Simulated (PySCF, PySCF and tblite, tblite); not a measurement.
# C7H11N: a path driven as pyramidal inversion, and NMR exchange, part 2 of 2

PySCF and tblite. Atoms count from 0.

### 7 Shieldings, saddle of leg 1: PBE0/pcSseg-1

The job: settings as JSON, then the geometry in Å.

```
{"job": {"kind": "nmr", "xc": "PBE0", "basis": "pcSseg-1", "pop": false}, "charge": 0, "multiplicity": 1}
C      2.039391     1.860672     0.679844
C      1.880181     0.623899     0.248465
C      1.094965    -0.433573     0.966046
C      0.004001    -0.958045     0.098859
C     -0.305375    -2.111454    -0.531257
C     -1.561499    -1.458335    -1.069459
N     -1.113741    -0.273585    -0.347546
C     -1.647220     1.035864    -0.209322
H      1.613776     2.196927     1.612295
H      2.607917     2.590120     0.128230
H      2.315644     0.308883    -0.690705
H      1.753598    -1.267898     1.221476
H      0.674087    -0.023078     1.887901
H      0.111386    -3.088165    -0.622401
H     -1.606465    -1.320365    -2.150890
H     -2.507544    -1.862301    -0.705796
H     -0.917374     1.660517     0.303667
H     -1.854300     1.481490    -1.189787
H     -2.581427     1.038426     0.370381
```

Output:

```text
coarse grid: 15488 points
cycle   1  E = -327.4793283629  dE =  1.224e+00  |g| = 4.303e-01  |ddm| = 3.884e+00
cycle   2  E = -327.4710870891  dE =  8.241e-03  |g| = 4.785e-01  |ddm| = 8.964e-01
cycle   3  E = -327.5287843432  dE = -5.770e-02  |g| = 9.954e-02  |ddm| = 5.082e-01
cycle   4  E = -327.5309398840  dE = -2.156e-03  |g| = 3.977e-02  |ddm| = 1.269e-01
cycle   5  E = -327.5313041922  dE = -3.643e-04  |g| = 1.071e-02  |ddm| = 4.138e-02
cycle   6  E = -327.5313270605  dE = -2.287e-05  |g| = 2.614e-03  |ddm| = 1.018e-02
cycle   7  E = -327.5313284168  dE = -1.356e-06  |g| = 5.065e-04  |ddm| = 2.292e-03
final grid: 148544 points
cycle   8  E = -327.5784866548  dE = -4.078e-05  |g| = 8.040e-03  |ddm| = 3.376e-02
cycle   9  E = -327.5784834827  dE =  3.172e-06  |g| = 8.852e-03  |ddm| = 1.685e-02
cycle  10  E = -327.5785034269  dE = -1.994e-05  |g| = 1.831e-03  |ddm| = 9.664e-03
cycle  11  E = -327.5785042074  dE = -7.805e-07  |g| = 2.291e-04  |ddm| = 1.729e-03
cycle  12  E = -327.5785042183  dE = -1.089e-08  |g| = 8.267e-05  |ddm| = 2.562e-04
cycle  13  E = -327.5785042198  dE = -1.477e-09  |g| = 2.241e-05  |ddm| = 8.780e-05
cycle  14  E = -327.5785042199  dE = -1.186e-10  |g| = 4.579e-06  |ddm| = 2.657e-05
converged SCF energy = -327.5785042199

GIAO shielding tensors (ppm)
atom      isotropic    diamagn.    paramagn.     s11        s22        s33       span
  0 C       64.320     253.896    -189.576    -48.176     83.487    157.649    205.825
  1 C       39.513     256.174    -216.661    -82.079     46.679    153.940    236.019
  2 C      148.115     245.225     -97.110    131.035    148.436    164.874     33.840
  3 C       29.659     255.257    -225.598    -67.720     47.637    109.058    176.778
  4 C       92.198     259.987    -167.790     14.441    106.642    155.510    141.069
  5 C      128.994     249.094    -120.100    114.383    117.002    155.596     41.213
  6 N      175.936     329.317    -153.381    114.420    178.054    235.335    120.915
  7 C      153.481     245.670     -92.189    128.730    145.716    185.998     57.268
  8 H       26.237      31.192      -4.955     22.609     26.061     30.040      7.431
  9 H       26.337      28.980      -2.644     23.389     25.502     30.119      6.731
 10 H       25.567      31.690      -6.123     22.906     25.376     28.417      5.511
 11 H       28.581      29.241      -0.660     24.896     27.857     32.990      8.094
 12 H       28.745      31.137      -2.392     26.186     27.996     32.052      5.866
 13 H       26.707      34.719      -8.012     25.064     25.948     29.109      4.045
 14 H       27.902      30.353      -2.452     25.235     26.066     32.405      7.169
 15 H       27.841      29.650      -1.809     24.951     26.095     32.478      7.527
 16 H       28.261      32.261      -4.000     23.132     29.152     32.501      9.369
 17 H       28.684      29.929      -1.245     24.115     26.652     35.286     11.171
 18 H       28.602      29.276      -0.674     23.651     26.419     35.738     12.087
```

Run time: 50 s. Hardware: 1 thread of Intel Xeon at 2.70GHz, shared host; peak memory 0.92 GiB.

This run: HOMO -4.95 eV, LUMO 0.20 eV; dipole 1.05 D.

### 8 Shieldings, end: PBE0/pcSseg-1

The job: settings as JSON, then the geometry in Å.

```
{"job": {"kind": "nmr", "xc": "PBE0", "basis": "pcSseg-1", "pop": false}, "charge": 0, "multiplicity": 1}
C      2.091396     1.851546     0.491852
C      1.923113     0.616022     0.060999
C      1.078467    -0.413563     0.748870
C      0.010069    -0.907215    -0.162227
C     -0.435702    -2.085858    -0.626376
C     -1.520112    -1.367349    -1.387819
N     -0.885601    -0.118167    -0.916226
C     -1.655367     0.960276    -0.358121
H      1.629888     2.205028     1.400484
H      2.702010     2.563309    -0.037111
H      2.391922     0.283384    -0.855155
H      1.695142    -1.267261     1.043711
H      0.631185     0.018580     1.649420
H     -0.114089    -3.105014    -0.595550
H     -1.514193    -1.461511    -2.474333
H     -2.531601    -1.510502    -1.005439
H     -0.969862     1.732520    -0.010915
H     -2.290601     1.379698    -1.138825
H     -2.291946     0.647207     0.482671
```

Output:

```text
coarse grid: 15488 points
cycle   1  E = -327.4914119781  dE =  1.166e+00  |g| = 4.133e-01  |ddm| = 3.883e+00
cycle   2  E = -327.4934372153  dE = -2.025e-03  |g| = 4.189e-01  |ddm| = 8.334e-01
cycle   3  E = -327.5378945470  dE = -4.446e-02  |g| = 7.078e-02  |ddm| = 4.306e-01
cycle   4  E = -327.5386828081  dE = -7.883e-04  |g| = 4.218e-02  |ddm| = 9.880e-02
cycle   5  E = -327.5391166104  dE = -4.338e-04  |g| = 9.596e-03  |ddm| = 4.410e-02
cycle   6  E = -327.5391335623  dE = -1.695e-05  |g| = 3.830e-03  |ddm| = 1.062e-02
cycle   7  E = -327.5391365741  dE = -3.012e-06  |g| = 4.346e-04  |ddm| = 3.283e-03
final grid: 148544 points
cycle   8  E = -327.5867376716  dE = -4.221e-05  |g| = 8.266e-03  |ddm| = 3.270e-02
cycle   9  E = -327.5867350558  dE =  2.616e-06  |g| = 8.918e-03  |ddm| = 1.755e-02
cycle  10  E = -327.5867555254  dE = -2.047e-05  |g| = 1.571e-03  |ddm| = 9.673e-03
cycle  11  E = -327.5867561055  dE = -5.802e-07  |g| = 2.432e-04  |ddm| = 1.532e-03
cycle  12  E = -327.5867561181  dE = -1.259e-08  |g| = 8.000e-05  |ddm| = 2.732e-04
cycle  13  E = -327.5867561195  dE = -1.411e-09  |g| = 2.351e-05  |ddm| = 9.196e-05
cycle  14  E = -327.5867561196  dE = -1.299e-10  |g| = 5.465e-06  |ddm| = 2.807e-05
converged SCF energy = -327.5867561196

GIAO shielding tensors (ppm)
atom      isotropic    diamagn.    paramagn.     s11        s22        s33       span
  0 C       64.340     253.901    -189.561    -48.042     83.742    157.321    205.363
  1 C       40.550     255.809    -215.260    -81.913     46.020    157.542    239.455
  2 C      147.529     245.251     -97.722    130.208    145.900    166.480     36.272
  3 C       21.663     257.449    -235.786    -74.836     27.777    112.047    186.883
  4 C       80.338     257.890    -177.552     -5.210     91.502    154.723    159.933
  5 C      125.901     251.869    -125.967    104.684    116.906    156.114     51.431
  6 N      168.776     323.212    -154.437    109.356    181.403    215.567    106.211
  7 C      149.219     247.423     -98.204    122.686    140.612    184.359     61.673
  8 H       26.255      31.503      -5.248     22.510     26.138     30.118      7.608
  9 H       26.328      28.680      -2.352     23.315     25.494     30.176      6.861
 10 H       25.480      31.201      -5.721     22.789     25.342     28.310      5.521
 11 H       28.576      29.674      -1.098     25.062     27.840     32.826      7.764
 12 H       28.784      31.647      -2.863     26.235     28.233     31.884      5.648
 13 H       26.514      34.357      -7.842     24.616     25.644     29.283      4.667
 14 H       27.757      29.783      -2.026     24.379     25.803     33.088      8.709
 15 H       28.480      30.841      -2.361     26.154     27.176     32.109      5.955
 16 H       28.613      32.190      -3.577     23.551     28.856     33.430      9.879
 17 H       29.143      29.692      -0.548     25.230     26.730     35.469     10.239
 18 H       29.579      30.898      -1.319     26.242     26.837     35.659      9.418
```

It took 43 s on 1 thread of Intel Xeon at 2.70GHz, shared host; peak memory 0.88 GiB.

This run: HOMO -5.63 eV, LUMO 0.24 eV; dipole 0.75 D.

### 9 Barriers, rates and exchange

The job: settings as JSON, then the geometry in Å.

```
{"job": {"smiles": "C=CCC1=CCN1C", "charge": 0, "mult": 1, "motion": "inversion", "what": "nitrogen in a small ring", "atoms": [6], "drives": [{"terms": [["t", [3, 5, 7, 6], 0.3333333333333333], ["t", [5, 7, 3, 6], 0.3333333333333333], ["t", [7, 3, 5, 6], 0.3333333333333333]], "neg": true, "n": 8}], "study": "path", "level": {"kind": "nmr", "xc": "PBE0", "basis": "pcSseg-1"}, "fields": [270, 360, 500], "first": 4, "seed": 493, "kind": "path"}, "charge": 0, "multiplicity": 1}
C      1.971454     1.881092     0.450932
C      1.834343     0.640836     0.022772
C      1.117268    -0.444620     0.771963
C     -0.023542    -0.965871    -0.029551
C     -0.280021    -2.019754    -0.821283
C     -1.652168    -1.464994    -1.104146
N     -1.314029    -0.400991    -0.134040
C     -1.550517     0.986555    -0.429762
H      1.575820     2.200433     1.401903
H      2.490177     2.630195    -0.123096
H      2.237879     0.341362    -0.936022
H      1.809810    -1.269172     0.963081
H      0.747371    -0.060047     1.724588
H      0.198396    -2.945526    -1.061170
H     -1.804861    -1.093564    -2.118241
H     -2.507741    -2.065266    -0.792849
H     -1.145719     1.592547     0.379494
H     -1.087311     1.312709    -1.372162
H     -2.626411     1.153324    -0.491273
```

Output:

```text
stationary points (kcal/mol above the start)
  n  kind          group   xTB      DFT    lowest mode
  0  minimum      C1       0.00     0.00      40.1
  1  saddle       C1       3.47     4.97    -225.7
  2  minimum      C1       0.23    -0.29      36.0

GFN2-xTB energies: T/K, barrier G, reaction G (kcal/mol), k forward, k back (1/s)
 150.00     2.70     0.15   3.62e+08   6.03e+08
 200.00     2.71     0.14   4.51e+09   6.49e+09
 250.00     2.74     0.14   2.08e+10   2.74e+10
 298.15     2.79     0.13   5.61e+10   6.96e+10
 350.00     2.85     0.12   1.21e+11   1.43e+11
 400.00     2.93     0.11   2.09e+11    2.4e+11
 500.00     3.12     0.10    4.5e+11   4.96e+11

PBE0/pcSseg-1 + D3(BJ) energies: T/K, barrier G, reaction G (kcal/mol), k forward, k back (1/s)
 150.00     4.21    -0.37    2.3e+06   6.74e+05
 200.00     4.22    -0.37   1.02e+08   3.97e+07
 250.00     4.25    -0.38      1e+09   4.63e+08
 298.15     4.30    -0.39    4.4e+09   2.28e+09
 350.00     4.36    -0.40   1.38e+10   7.78e+09
 400.00     4.44    -0.41   3.14e+10   1.88e+10
 500.00     4.63    -0.42   9.87e+10   6.45e+10
```

Barriers by level (kcal/mol; entropies in cal/(mol K)). Zero-point and thermal terms come from xTB in every row. ΔG‡ leaves symmetry out; the rate counts one path; effective ΔG‡, where given, is the barrier that would give that rate by Eyring's equation alone:

```
                 level   ΔE‡  with zero-point   ΔH‡   ΔS‡  ΔG‡ (298 K)  ΔE of reaction  k at 298 K (1/s)  effective ΔG‡
              GFN2-xTB  3.47             2.77  2.62  -0.6         2.79            0.22           5.6e+10           2.79
PBE0/pcSseg-1 + D3(BJ)  4.97             4.27  4.13  -0.6         4.30           -0.29           4.4e+09           4.30
```

Sites that the driver pairs across this motion, and where their lines would merge (no couplings; faster rotations or exchange between molecules can average them sooner):

```
nucleus        sites: shielding (ppm)  proton frequency (MHz)  spread (Hz)  coalescence (K)  lines at 298 K
    ¹³C    C7: 146.0; C7 (end): 149.2                     500          403               98               –
     ¹H  H14: 28.51; H14 (end): 27.76                     500          377               98               –
     ¹H  H15: 27.75; H15 (end): 28.48                     500          362               98               –
    ¹⁵N    N6: 166.2; N6 (end): 168.8                     500          129               94               –
     ¹H  H10: 25.69; H10 (end): 25.48                     500          106               93               –
    ¹³C      C3: 22.4; C3 (end): 21.7                     500           88               92               –
    ¹³C    C2: 147.0; C2 (end): 147.5                     500           68               91               –
    ¹³C      C0: 63.9; C0 (end): 64.3                     500           52               90               –
```

Rows that set an atom against itself at the end compare its shielding in the two forms.

### 10 Summary of results

What follows sums up all 2 parts.

| quantity | value |
| --- | --- |
| barrier (PBE0/pcSseg-1 + D3(BJ)) | ΔE‡ 5.0, ΔG‡(298 K) 4.3 kcal/mol |
| barrier (GFN2-xTB) | ΔE‡ 3.5 kcal/mol |
| rate at 298 K | 4.4e+09 s⁻¹ |
| end of the path | -0.3 kcal/mol from the start |

In words: The barrier is 5.0 kcal/mol at the DFT level (xTB: 3.5); with thermal terms and the count of paths the DFT value gives a rate of 4.4e+09 s⁻¹ at 298 K. An error of 1.4 kcal/mol changes that rate tenfold.
